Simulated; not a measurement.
# Caesium, simple cubic under r²SCAN: from relaxation to bulk modulus, part 2 of 2

Aim: take caesium in the simple cubic structure, relax it, solve it on a dense k-mesh, switch on spin-orbit coupling, then scale the cell to 7 volumes from 88 to 112 % of the relaxed one and try a fit of the equation of state. The k-meshes are 7×7×7 for the relaxation; 10×10×10 for the dense run; 6×6×6 for spin-orbit coupling; 7×7×7 for the volumes.

DFT, r2SCAN, plane waves (500 eV) with PAW, scalar-relativistic.

### Step 6. At 92 % of the relaxed volume

This is Cs in the simple cubic structure; at room conditions it is bcc.

input.yaml

```yaml
crystal:
  lattice:
    - [4.8877968743, 0.0, 0.0]
    - [0.0, 4.8877968743, 0.0]
    - [0.0, 0.0, 4.8877968743]
  atoms:
    - { symbol: Cs, position: [0.0, 0.0, 0.0] }
hamiltonian:
  xc: r2scan
  pseudopotentials:
    kind: paw
    paw:
      Cs: "pseudopotentials/Cs.paw"
basis:
  ecutwfc: 500
  fft_grid_basis: typed
kpoints:
  mp_grid: { grid: [7, 7, 7], shift: [0, 0, 0] }
magnetization:
  spin_polarized: false
scf:
  occupations: { method: fermi_dirac, width: 0.1 }
  lower_state_search: "off"
output:
  stress: true
```

Launch:

```console
$ dft run input.yaml --threads 1 --pin off --max-ram 3584MiB --backend cpu --events-out ev --progress --plain --runs-dir out
```

Log, cut to the lines that bear on the results:

```text
[...]
Pseudopotentials: kind: paw
Pseudopotential: Cs, paw, valence charge 9, recommended cutoff 500 eV (meta_gga), <dir>
Functional definition: r2SCAN
[...]
Crystal: 1 atoms, lattice volume = 116.772 Å³
Basis set: ecut = 500 eV, 2945 PW (Γ), exchange–correlation on 144×144×144 points (64 copies of the dense FFT grid, shifted against one another)
Bands: 9, of which v1, the nominal top of the filled ones, is band 5 counted from 1 (4 counted from 0)
Symmetry: 48 space group operations
Space group: Pm-3m (ITA 221), of the structure as read, at distance tolerance 4.9e-5 Å
k-points: 20 of 343
[...]
SCF iter   1: F=-5685.843111 eV  HF=-5685.844632 eV  |F-HF|=1.52e-3  |Δ(HF+E_count)|=         —  Δρ=2.09e-3  dr2=7.26e-3  dr2_τ=1.53e-4  ethr=1.77e-3  ⟨swp⟩=6.1  Hψ=1517  notcnv=0
[...]
SCF iter   6: F=-5685.846351 eV  HF=-5685.846351 eV  |F-HF|=1.03e-9  |Δ(HF+E_count)|=   8.09e-9  Δρ=6.45e-7  dr2=3.22e-10  dr2_τ=4.66e-11  ethr=4.67e-10  ⟨swp⟩=3.0  Hψ=695  notcnv=0
[...]
SCF converged after 6 iterations
Free energy (F): -5685.846351 eV
[...]
E sigma→0 (E₀):  -5685.823689 eV
Entropy (-TS):   -0.045325 eV (-45.325 meV/atom)
Fermi energy:    2.270470 eV
[...]
--- Stress (GPa, compression-positive) ---
        0.150077       0.000000       0.000000
        0.000000       0.150077       0.000000
        0.000000       0.000000       0.150077
  P = ⅓ Tr σ = 0.1501 GPa (1.501 kbar)
```

Run time: 7.1 s. Hardware: 1 thread of Intel Xeon Platinum 8259CL at 2.50GHz (Skylake/Cascade Lake), shared host; peak memory 0.71 GiB.

### Step 7. At 96 % of the relaxed volume

input.yaml: that of step 6 with these lines changed.

```diff
@@ -2,5 +2,5 @@
   lattice:
-    - [4.8877968743, 0.0, 0.0]
-    - [0.0, 4.8877968743, 0.0]
-    - [0.0, 0.0, 4.8877968743]
+    - [4.957631979, 0.0, 0.0]
+    - [0.0, 4.957631979, 0.0]
+    - [0.0, 0.0, 4.957631979]
   atoms:
@@ -25 +25,5 @@
   stress: true
+  write_density: true
+  write_potential: true
+  elf: true
+  volumetric_format: npy
```

Launch:

```console
$ dft run input.yaml --threads 1 --pin off --max-ram 3584MiB --backend cpu --events-out ev --progress --plain --runs-dir out
```

Log, cut to the lines that bear on the results:

```text
[...]
Pseudopotentials: kind: paw
Pseudopotential: Cs, paw, valence charge 9, recommended cutoff 500 eV (meta_gga), <dir>
Functional definition: r2SCAN
[...]
Crystal: 1 atoms, lattice volume = 121.849 Å³
Basis set: ecut = 500 eV, 3071 PW (Γ), exchange–correlation on 160×160×160 points (64 copies of the dense FFT grid, shifted against one another)
Bands: 9, of which v1, the nominal top of the filled ones, is band 5 counted from 1 (4 counted from 0)
Symmetry: 48 space group operations
Space group: Pm-3m (ITA 221), of the structure as read, at distance tolerance 5.0e-5 Å
k-points: 20 of 343
[...]
SCF iter   1: F=-5685.846128 eV  HF=-5685.847809 eV  |F-HF|=1.68e-3  |Δ(HF+E_count)|=         —  Δρ=2.09e-3  dr2=8.07e-3  dr2_τ=1.61e-4  ethr=1.77e-3  ⟨swp⟩=6.0  Hψ=1521  notcnv=0
[...]
SCF iter   6: F=-5685.849839 eV  HF=-5685.849839 eV  |F-HF|=3.58e-10  |Δ(HF+E_count)|=   2.97e-8  Δρ=9.32e-7  dr2=2.40e-9  dr2_τ=3.83e-11  ethr=5.48e-10  ⟨swp⟩=7.2  Hψ=1319  notcnv=0
[...]
SCF converged after 6 iterations
Free energy (F): -5685.849839 eV
[...]
E sigma→0 (E₀):  -5685.828042 eV
Entropy (-TS):   -0.043594 eV (-43.594 meV/atom)
Fermi energy:    2.094145 eV
[...]
--- Stress (GPa, compression-positive) ---
        0.072157       0.000000       0.000000
        0.000000       0.072157       0.000000
       -0.000000       0.000000       0.072157
  P = ⅓ Tr σ = 0.0722 GPa (0.722 kbar)
--- Band table (eV; the first three rows and the last of 20) ---
  k-point 0: bands = ["-22.9178", "-9.2810", "-9.2810", "-9.2810", "0.3987", "3.6297", "3.6297", "6.7569", "6.7569"]
[...]
```

It took 10 s on 1 thread of Intel Xeon Platinum 8259CL at 2.50GHz (Skylake/Cascade Lake), shared host; peak memory 0.77 GiB.

Density in a lattice plane of the grid's cell (edges 4.96 and 4.96 Å, at 0.000 of the third edge), which holds Cs.

Ten even steps from '0' (-0.07 e/Å³) to '9' (1.11 e/Å³):
```
247985311000000011358974
789974211000000011247998
998753110000000001135789
665421100000000000112456
332211000000000000011223
111110000000000000001111
110000000000000000000001
000000000000000000000000
000000000000000000000000
000000000000000000000000
000000000000000000000000
000000000000000000000000
110000000000000000000001
111110000000000000001111
332211000000000000011223
665421100000000000112456
998753110000000001135789
789974211000000011247998
247985311000000011358974
016996311000000011369961
```
Columns run along the first of these edges and rows up along the second, over one cell in 24 and 20 even steps from the bottom left corner. Atoms in the plane (fractional): Cs at (0.00, 0.00).

ELF in the same plane.

Values, 12 rows by 12 columns:
```
0.25 0.66 0.89 0.76 0.25 0.04 0.04 0.04 0.25 0.76 0.89 0.66
0.88 0.89 0.85 0.56 0.11 0.04 0.07 0.04 0.11 0.56 0.85 0.89
0.81 0.76 0.56 0.19 0.04 0.07 0.15 0.07 0.04 0.19 0.56 0.76
0.33 0.25 0.11 0.04 0.05 0.19 0.33 0.19 0.05 0.04 0.11 0.25
0.04 0.04 0.04 0.07 0.19 0.39 0.46 0.39 0.19 0.07 0.04 0.04
0.04 0.04 0.07 0.15 0.33 0.46 0.52 0.46 0.33 0.15 0.07 0.04
0.04 0.04 0.04 0.07 0.19 0.39 0.46 0.39 0.19 0.07 0.04 0.04
0.33 0.25 0.11 0.04 0.05 0.19 0.33 0.19 0.05 0.04 0.11 0.25
0.81 0.76 0.56 0.19 0.04 0.07 0.15 0.07 0.04 0.19 0.56 0.76
0.88 0.89 0.85 0.56 0.11 0.04 0.07 0.04 0.11 0.56 0.85 0.89
0.25 0.66 0.89 0.76 0.25 0.04 0.04 0.04 0.25 0.76 0.89 0.66
0.04 0.25 0.88 0.81 0.33 0.04 0.04 0.04 0.33 0.81 0.88 0.25
```
Columns run along the first of these edges and rows up along the second, over one cell in 12 and 12 even steps from the bottom left corner. Atoms in the plane (fractional): Cs at (0.00, 0.00).

Both are smooth fields of the valence electrons: close to the nuclei they are not physical.

### Step 8. At 100 % of the relaxed volume

input.yaml: that of step 7 with these lines changed.

```diff
@@ -2,5 +2,5 @@
   lattice:
-    - [4.957631979, 0.0, 0.0]
-    - [0.0, 4.957631979, 0.0]
-    - [0.0, 0.0, 4.957631979]
+    - [5.025553186, 0.0, 0.0]
+    - [0.0, 5.025553186, 0.0]
+    - [0.0, 0.0, 5.025553186]
   atoms:
```

Launch:

```console
$ dft run input.yaml --threads 1 --pin off --max-ram 3584MiB --backend cpu --events-out ev --progress --plain --runs-dir out
```

Log, cut to the lines that bear on the results:

```text
[...]
Pseudopotentials: kind: paw
Pseudopotential: Cs, paw, valence charge 9, recommended cutoff 500 eV (meta_gga), <dir>
Functional definition: r2SCAN
[...]
Crystal: 1 atoms, lattice volume = 126.926 Å³
Basis set: ecut = 500 eV, 3191 PW (Γ), exchange–correlation on 160×160×160 points (64 copies of the dense FFT grid, shifted against one another)
Bands: 9, of which v1, the nominal top of the filled ones, is band 5 counted from 1 (4 counted from 0)
Symmetry: 48 space group operations
Space group: Pm-3m (ITA 221), of the structure as read, at distance tolerance 5.0e-5 Å
k-points: 20 of 343
[...]
SCF iter   1: F=-5685.847080 eV  HF=-5685.848024 eV  |F-HF|=9.45e-4  |Δ(HF+E_count)|=         —  Δρ=2.08e-3  dr2=8.55e-3  dr2_τ=1.65e-4  ethr=1.77e-3  ⟨swp⟩=6.1  Hψ=1502  notcnv=0
[...]
SCF iter   6: F=-5685.851051 eV  HF=-5685.851051 eV  |F-HF|=4.74e-10  |Δ(HF+E_count)|=   9.83e-8  Δρ=8.55e-7  dr2=1.46e-9  dr2_τ=6.39e-11  ethr=3.59e-10  ⟨swp⟩=7.3  Hψ=1315  notcnv=0
[...]
SCF converged after 6 iterations
Free energy (F): -5685.851051 eV
[...]
E sigma→0 (E₀):  -5685.829906 eV
Entropy (-TS):   -0.042289 eV (-42.289 meV/atom)
Fermi energy:    1.931457 eV
[...]
--- Stress (GPa, compression-positive) ---
        0.006199       0.000000       0.000000
        0.000000       0.006199       0.000000
        0.000000       0.000000       0.006199
  P = ⅓ Tr σ = 0.0062 GPa (0.062 kbar)
--- Band table (eV; the first three rows and the last of 20) ---
  k-point 0: bands = ["-23.0965", "-9.4671", "-9.4671", "-9.4671", "0.2708", "3.4812", "3.4812", "6.5030", "6.5030"]
[...]
```

Wall time 11 s (1 thread of Intel Xeon Platinum 8259CL at 2.50GHz (Skylake/Cascade Lake), shared host); peak memory 0.78 GiB.

### Step 9. At 104 % of the relaxed volume

input.yaml: that of step 8 with these lines changed.

```diff
@@ -2,5 +2,5 @@
   lattice:
-    - [5.025553186, 0.0, 0.0]
-    - [0.0, 5.025553186, 0.0]
-    - [0.0, 0.0, 5.025553186]
+    - [5.0916864698, 0.0, 0.0]
+    - [0.0, 5.0916864698, 0.0]
+    - [0.0, 0.0, 5.0916864698]
   atoms:
@@ -25,5 +25 @@
   stress: true
-  write_density: true
-  write_potential: true
-  elf: true
-  volumetric_format: npy
```

Launch:

```console
$ dft run input.yaml --threads 1 --pin off --max-ram 3584MiB --backend cpu --events-out ev --progress --plain --runs-dir out
```

Log, cut to the lines that bear on the results:

```text
[...]
Pseudopotentials: kind: paw
Pseudopotential: Cs, paw, valence charge 9, recommended cutoff 500 eV (meta_gga), <dir>
Functional definition: r2SCAN
[...]
Crystal: 1 atoms, lattice volume = 132.003 Å³
Basis set: ecut = 500 eV, 3407 PW (Γ), exchange–correlation on 160×160×160 points (64 copies of the dense FFT grid, shifted against one another)
Bands: 9, of which v1, the nominal top of the filled ones, is band 5 counted from 1 (4 counted from 0)
Symmetry: 48 space group operations
Space group: Pm-3m (ITA 221), of the structure as read, at distance tolerance 5.1e-5 Å
k-points: 20 of 343
[...]
SCF iter   1: F=-5685.846068 eV  HF=-5685.845827 eV  |F-HF|=2.41e-4  |Δ(HF+E_count)|=         —  Δρ=2.05e-3  dr2=8.68e-3  dr2_τ=1.68e-4  ethr=1.77e-3  ⟨swp⟩=6.1  Hψ=1506  notcnv=0
[...]
SCF iter   6: F=-5685.850342 eV  HF=-5685.850342 eV  |F-HF|=1.54e-9  |Δ(HF+E_count)|=   5.11e-8  Δρ=6.94e-7  dr2=2.12e-9  dr2_τ=4.34e-11  ethr=2.23e-10  ⟨swp⟩=2.5  Hψ=655  notcnv=0
[...]
SCF converged after 6 iterations
Free energy (F): -5685.850342 eV
[...]
E sigma→0 (E₀):  -5685.829681 eV
Entropy (-TS):   -0.041322 eV (-41.322 meV/atom)
Fermi energy:    1.781030 eV
[...]
--- Stress (GPa, compression-positive) ---
       -0.049353       0.000000       0.000000
        0.000000      -0.049353       0.000000
        0.000000       0.000000      -0.049353
  P = ⅓ Tr σ = -0.0494 GPa (-0.494 kbar)
```

Run time: 9.1 s. Hardware: 1 thread of Intel Xeon Platinum 8259CL at 2.50GHz (Skylake/Cascade Lake), shared host; peak memory 0.79 GiB.

### Step 10. At 108 % of the relaxed volume

input.yaml: that of step 9 with these lines changed.

```diff
@@ -2,5 +2,5 @@
   lattice:
-    - [5.0916864698, 0.0, 0.0]
-    - [0.0, 5.0916864698, 0.0]
-    - [0.0, 0.0, 5.0916864698]
+    - [5.1561450401, 0.0, 0.0]
+    - [0.0, 5.1561450401, 0.0]
+    - [0.0, 0.0, 5.1561450401]
   atoms:
```

Launch:

```console
$ dft run input.yaml --threads 1 --pin off --max-ram 3584MiB --backend cpu --events-out ev --progress --plain --runs-dir out
```

Log, cut to the lines that bear on the results:

```text
[...]
Pseudopotentials: kind: paw
Pseudopotential: Cs, paw, valence charge 9, recommended cutoff 500 eV (meta_gga), <dir>
Functional definition: r2SCAN
[...]
Crystal: 1 atoms, lattice volume = 137.080 Å³
Basis set: ecut = 500 eV, 3431 PW (Γ), exchange–correlation on 160×160×160 points (64 copies of the dense FFT grid, shifted against one another)
Bands: 9, of which v1, the nominal top of the filled ones, is band 5 counted from 1 (4 counted from 0)
Symmetry: 48 space group operations
Space group: Pm-3m (ITA 221), of the structure as read, at distance tolerance 5.2e-5 Å
k-points: 20 of 343
[...]
SCF iter   1: F=-5685.843534 eV  HF=-5685.841769 eV  |F-HF|=1.77e-3  |Δ(HF+E_count)|=         —  Δρ=2.02e-3  dr2=8.46e-3  dr2_τ=1.69e-4  ethr=1.77e-3  ⟨swp⟩=6.2  Hψ=1501  notcnv=0
[...]
SCF iter   7: F=-5685.848017 eV  HF=-5685.848017 eV  |F-HF|=1.16e-8  |Δ(HF+E_count)|=   3.68e-7  Δρ=1.37e-6  dr2=4.28e-9  dr2_τ=9.73e-11  ethr=1.11e-9  ⟨swp⟩=4.7  Hψ=564  notcnv=0
[...]
SCF converged after 7 iterations
Free energy (F): -5685.848017 eV
[...]
E sigma→0 (E₀):  -5685.827708 eV
Entropy (-TS):   -0.040619 eV (-40.619 meV/atom)
Fermi energy:    1.641600 eV
[...]
--- Stress (GPa, compression-positive) ---
       -0.095955      -0.000000       0.000000
        0.000000      -0.095955       0.000000
        0.000000       0.000000      -0.095955
  P = ⅓ Tr σ = -0.0960 GPa (-0.960 kbar)
```

Wall time 8.2 s (1 thread of Intel Xeon Platinum 8259CL at 2.50GHz (Skylake/Cascade Lake), shared host); peak memory 0.79 GiB.

### Step 11. At 112 % of the relaxed volume

input.yaml: that of step 10 with these lines changed.

```diff
@@ -2,5 +2,5 @@
   lattice:
-    - [5.1561450401, 0.0, 0.0]
-    - [0.0, 5.1561450401, 0.0]
-    - [0.0, 0.0, 5.1561450401]
+    - [5.2190310554, 0.0, 0.0]
+    - [0.0, 5.2190310554, 0.0]
+    - [0.0, 0.0, 5.2190310554]
   atoms:
```

Launch:

```console
$ dft run input.yaml --threads 1 --pin off --max-ram 3584MiB --backend cpu --events-out ev --progress --plain --runs-dir out
```

Log, cut to the lines that bear on the results:

```text
[...]
Pseudopotentials: kind: paw
Pseudopotential: Cs, paw, valence charge 9, recommended cutoff 500 eV (meta_gga), <dir>
Functional definition: r2SCAN
[...]
Crystal: 1 atoms, lattice volume = 142.157 Å³
Basis set: ecut = 500 eV, 3695 PW (Γ), exchange–correlation on 160×160×160 points (64 copies of the dense FFT grid, shifted against one another)
Bands: 9, of which v1, the nominal top of the filled ones, is band 5 counted from 1 (4 counted from 0)
Symmetry: 48 space group operations
Space group: Pm-3m (ITA 221), of the structure as read, at distance tolerance 5.2e-5 Å
k-points: 20 of 343
[...]
SCF iter   1: F=-5685.839569 eV  HF=-5685.836094 eV  |F-HF|=3.48e-3  |Δ(HF+E_count)|=         —  Δρ=1.98e-3  dr2=8.13e-3  dr2_τ=1.69e-4  ethr=1.77e-3  ⟨swp⟩=6.1  Hψ=1503  notcnv=0
[...]
SCF iter   7: F=-5685.844339 eV  HF=-5685.844339 eV  |F-HF|=2.03e-8  |Δ(HF+E_count)|=   4.82e-7  Δρ=1.72e-6  dr2=8.52e-9  dr2_τ=1.66e-10  ethr=1.11e-9  ⟨swp⟩=4.7  Hψ=565  notcnv=0
[...]
SCF converged after 7 iterations
Free energy (F): -5685.844339 eV
[...]
E sigma→0 (E₀):  -5685.824277 eV
Entropy (-TS):   -0.040125 eV (-40.125 meV/atom)
Fermi energy:    1.512114 eV
[...]
--- Stress (GPa, compression-positive) ---
       -0.134970       0.000000      -0.000000
        0.000000      -0.134970       0.000000
        0.000000       0.000000      -0.134970
  P = ⅓ Tr σ = -0.1350 GPa (-1.350 kbar)
```

Wall time 8.6 s (1 thread of Intel Xeon Platinum 8259CL at 2.50GHz (Skylake/Cascade Lake), shared host); peak memory 0.79 GiB.

### Step 12. The equation of state

All volumes keep the relaxed shape and fractional coordinates.

```
V (Å³/atom)  E − E₀ (meV/atom)  P from the stress (GPa)  P from the fit (GPa)
    111.695               13.6                     0.24                  0.28
    116.772                6.4                     0.15                  0.18
    121.849                2.0                     0.07                  0.10
    126.926                0.1                     0.01                  0.02
    132.003                0.4                    -0.05                 -0.04
    137.080                2.3                    -0.10                 -0.09
    142.157                5.8                    -0.13                 -0.13
```

A third-order Birch-Murnaghan fit gives V₀ = 128.852 Å³/atom, B₀ = 1.6 GPa and B₀′ = 3.4; it misses no point by more than 0.01 meV/atom.

### Step 13. Summary of results

What follows sums up all 2 parts.

| quantity | value |
| --- | --- |
| space group (spins left aside) | Pm-3m (No. 221) |
| conventional cell | a = 5.026 Å |
| volume | 126.926 Å³/atom |
| shortest distance | 5.026 Å |
| gap on the mesh | none (levels filled in part) |
| relative to bcc | +92 meV/atom |
| V₀, B₀, B₀′ | 128.852 Å³/atom, 1.6 GPa, 3.4 |

**Reading.** From the guessed start the volume grew by 6.4 % in 4 steps. Against the reference form of caesium (bcc, computed apart with the same settings) it stands 92 meV/atom higher. No gap shows: it is a metal or semimetal at this level. The total energy of the spin-orbit run lies +12.8 eV/atom from the scalar one, but the two kinds of run don't share a zero of energy: only differences within one kind count. B₀ comes out at 1.6 GPa, a soft solid. Relaxation kept the symmetry; phonons were not checked.
